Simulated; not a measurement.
# ZrTi2Si2: a trial structure relaxed, part 2 of 2

Where does this trial cell of ZrTi2Si2 go when cell and atoms are let free?

DFT PBE, scalar-relativistic, plane waves, PAW. Earlier steps stand in the parts before.

## Step 4: Spin check on a coarse mesh

File input.yaml:

```yaml
crystal:
  lattice:
    - [4.8291358595, 0.0, 0.0]
    - [-2.4145679297, 4.1821543326, 0.0]
    - [0.0, 0.0, 7.1931583336]
  atoms:
    - { symbol: Zr, position: [0.0, 0.0, 0.5], spin: 1.0 }
    - { symbol: Ti, position: [0.3333333333, 0.6666666667, 0.5], spin: 1.0 }
    - { symbol: Ti, position: [0.6666666667, 0.3333333333, 0.5], spin: 1.0 }
    - { symbol: Si, position: [0.0, 0.0, 0.1558984488] }
    - { symbol: Si, position: [0.0, 0.0, 0.8441015512] }
basis:
  ecutwfc: 420
kpoints:
  mp_grid: { grid: [6, 6, 4] }
hamiltonian:
  xc: pbe
scf:
  occupations: { method: gaussian, width: 0.1 }
  lower_state_search: "off"
output:
  forces: true
  stress: true
  eigenvalues: true
  populations: true
magnetization:
  spin_polarized: true
```

Started as:

```
$ dft run input.yaml --threads 1 --pin off --max-ram 2560MiB --backend cpu --events-out ev --progress --plain --runs-dir out
```

Standard output, cut to the lines that bear on the results:

```text
[...]
SCF converged after 19 iterations
Magnetization: 0.0000 μB (22.0000 up, 22.0000 down)
Absolute magnetization: 0.0001 μB (∫|ρ↑−ρ↓|, with the PAW one-centre terms)
Spin contamination: 0.0000 ħ² per cell (⟨S²⟩ above its minimum at these occupations)
Per-site moments (μB) at R_I (Å): [(-2.4514850206980827e-6, 1.021010488005324), (1.1251700925373479e-5, 1.1500924414723421), (1.1251700925492895e-5, 1.1500924414723421), (-2.951596604113522e-6, 0.9251568365993522), (-2.9515966041231474e-6, 0.9251568365993522)]
Free energy (F): -10449.466148 eV
[...]
E sigma→0 (E₀):  -10449.453875 eV
Entropy (-TS):   -0.024546 eV (-4.909 meV/atom)
Fermi energy:    5.694469 eV
[...]
--- Forces (eV/Å), atoms counted from 1 ---
  atom   1  Zr     0.00000000     0.00000000     0.00000000
  atom   2  Ti     0.00000000     0.00000000     0.00000000
  atom   3  Ti    -0.00000000    -0.00000000     0.00000000
  atom   4  Si     0.00000000     0.00000000    -0.00165670
  atom   5  Si     0.00000000     0.00000000     0.00165670
[...]
--- Stress (GPa, compression-positive) ---
       -0.034781       0.000000       0.000000
        0.000000      -0.034781       0.000000
        0.000000       0.000000       0.070703
  P = ⅓ Tr σ = 0.0004 GPa (0.004 kbar)
--- Band table (eV; the first three rows and the last of 42) ---
[...]
--- Löwdin populations: 5 sites ---
  site symbol       q [e]    m [muB]
     0     Zr     12.3289    -0.0000
     1     Ti     11.5078     0.0000
     2     Ti     11.5078     0.0000
     3     Si      4.1918    -0.0000
     4     Si      4.1918    -0.0000
  spilling = 0.006181 (of n_electrons = 44.000000)
```

Wall time 23 s (1 thread of Arm Neoverse V1, shared host); peak memory 0.49 GiB.

By site:

```tsv
atom	Löwdin electrons
Zr1	12.33
Ti2	11.51
Ti3	11.51
Si4	4.19
Si5	4.19
```

The Löwdin counts miss 0.27 of the 44 electrons, which the atomic orbitals do not span, so they are no charges.

The same cell is solved with trial moments on Ti and Zr. The largest site moment that stays is 0.00 μB and the cell's total 0.00 μB. The workflow keeps spin only above 0.25 μB on a site, so the next run goes without spin.

## Step 5: Full relaxation

The end of the coarse run is made exact in the group found at a tolerance of 0.06 Å and reduced to its primitive cell.

File input.yaml:

```yaml
crystal:
  lattice:
    - [4.8291358595, 0.0, 0.0]
    - [-2.4145679297, 4.1821543326, 0.0]
    - [0.0, 0.0, 7.1931583336]
  atoms:
    - { symbol: Zr, position: [0.0, 0.0, 0.5] }
    - { symbol: Ti, position: [0.3333333333, 0.6666666667, 0.5] }
    - { symbol: Ti, position: [0.6666666667, 0.3333333333, 0.5] }
    - { symbol: Si, position: [0.0, 0.0, 0.1558984488] }
    - { symbol: Si, position: [0.0, 0.0, 0.8441015512] }
basis:
  ecutwfc: 420
kpoints:
  mp_grid: { grid: [12, 12, 6] }
hamiltonian:
  xc: pbe
scf:
  occupations: { method: gaussian, width: 0.1 }
output:
  forces: true
  stress: true
  eigenvalues: true
relax:
  adjacent_minimum: "off"
  f_tol: 0.01
  max_steps: 80
  cell: { stress_tol: 0.05 }
```

Started as:

```
$ dft run input.yaml --threads 1 --pin off --max-ram 2560MiB --backend cpu --events-out ev --progress --plain --runs-dir out
```

Standard output, cut to the lines that bear on the results:

```text
Warning: RAYON_NUM_THREADS=1 ignored (pool sized by the plan → 1); use --threads N
[...]
[... 5 set-up lines as earlier in the session ...]
[...]
Crystal: 5 atoms, lattice volume = 145.274 Å³
Basis set: ecut = 420 eV, 2821 PW (Γ), exchange–correlation on 72×72×100 points (8 copies of the dense FFT grid, shifted against one another)
Bands: 27, of which v1, the nominal top of the filled ones, is band 22 counted from 1 (21 counted from 0)
[... 1 set-up line as earlier in the session ...]
Space group: P6/mmm (ITA 191), of the structure as read, at distance tolerance 5.3e-5 Å
k-points: 76 of 864
[...]
        0.000000       0.002404       0.000000
        0.000000       0.000000       0.009177
  P = ⅓ Tr σ = 0.0047 GPa (0.047 kbar)
--- Band table (eV; the first three rows and the last of 76) ---
[... band rows left out ...]
[...]
--- Relaxed structure (3 steps of the walk, 3 accepted, 1 SCFs on fresh bases) ---
  F+E_penalty+E_count = -10449.46078297 eV   max|allowed force component| = 6.611e-3 eV/Å   (the final SCF, on the basis selected at the relaxed cell)
  cell:  # Å, volume = 145.1190 Å³
    - [4.823496391320146, -2.8833782723842403e-11, 0.0]
    - [-2.411748195635102, 4.1772704099602285, 0.0]
    - [0.0, 0.0, 7.202275406595292]
  atoms:
    - { symbol: Zr, position: [7.579250902760599e-36, 1.5158501805678149e-35, 0.5] }
    - { symbol: Ti, position: [0.3333333333333333, 0.6666666666666666, 0.5] }
    - { symbol: Ti, position: [0.6666666666666667, 0.3333333333333333, 0.5] }
    - { symbol: Si, position: [-1.603919895625532e-36, -1.650166019347717e-35, 0.15604816805748112] }
    - { symbol: Si, position: [3.6727737708533664e-36, -5.948272860410102e-36, 0.8439518319425189] }
```

Run time: 77 s. Hardware: 1 thread of Arm Neoverse V1, shared host; peak memory 0.57 GiB.

The steps of the relaxation:

```csv
step,energy from step 1 (eV/cell),largest force component (eV/Å),pressure (GPa),volume (Å³)
1,0.0000,0.0372,0.01,145.27
2,-0.0003,0.0285,0.04,144.98
3,-0.0004,0.0066,0.00,145.12
4,-0.0004,0.0066,0.00,145.12
```

Step 1 is the start. Step 4 repeats the geometry before it on a plane-wave basis chosen anew for that cell, so its energy need not be comparable with the rows above.

|  | before | after | change |
| --- | --- | --- | --- |
| a (Å) | 4.829 | 4.823 | -0.1 % |
| b (Å) | 4.829 | 4.823 | -0.1 % |
| c (Å) | 7.193 | 7.202 | +0.1 % |
| volume (Å³/atom) | 29.05 | 29.02 | -0.1 % |
| shortest distance (Å) | 2.243 | 2.248 | +0.2 % |
| space group (0.01 Å) | P6/mmm | P6/mmm | same |

Forces and stress were held to the start's 24 operations: a distortion of lower symmetry was not tested.

## Step 6: Outcome

What follows sums up all 2 parts. Changes of volume or cell count from the first structure of part 1.

| quantity | value |
| --- | --- |
| symmetry at the end (tolerance 0.05 Å) | space group P6/mmm (No. 191) |
| conventional cell | a = 4.823 Å, b = 4.823 Å, c = 7.202 Å, α = 90.00°, β = 90.00°, γ = 120.00° |
| volume | 29.02 Å³/atom |
| energy over the elements | +1.07 eV/atom |
| gap on the mesh | none (metal) |

In words: The space group P6/mmm (No. 191) is kept, and the volume per atom grows by 96.8 % from the first guess. The formation energy is positive, so the separate elements lie lower. No finished test with a distortion of lower symmetry is shown, so the end may be a saddle point. Where forces pass 15 eV/Å atoms stand far too close, the PAW spheres overlap strongly and those numbers are rough. Other magnetic orders were not searched.
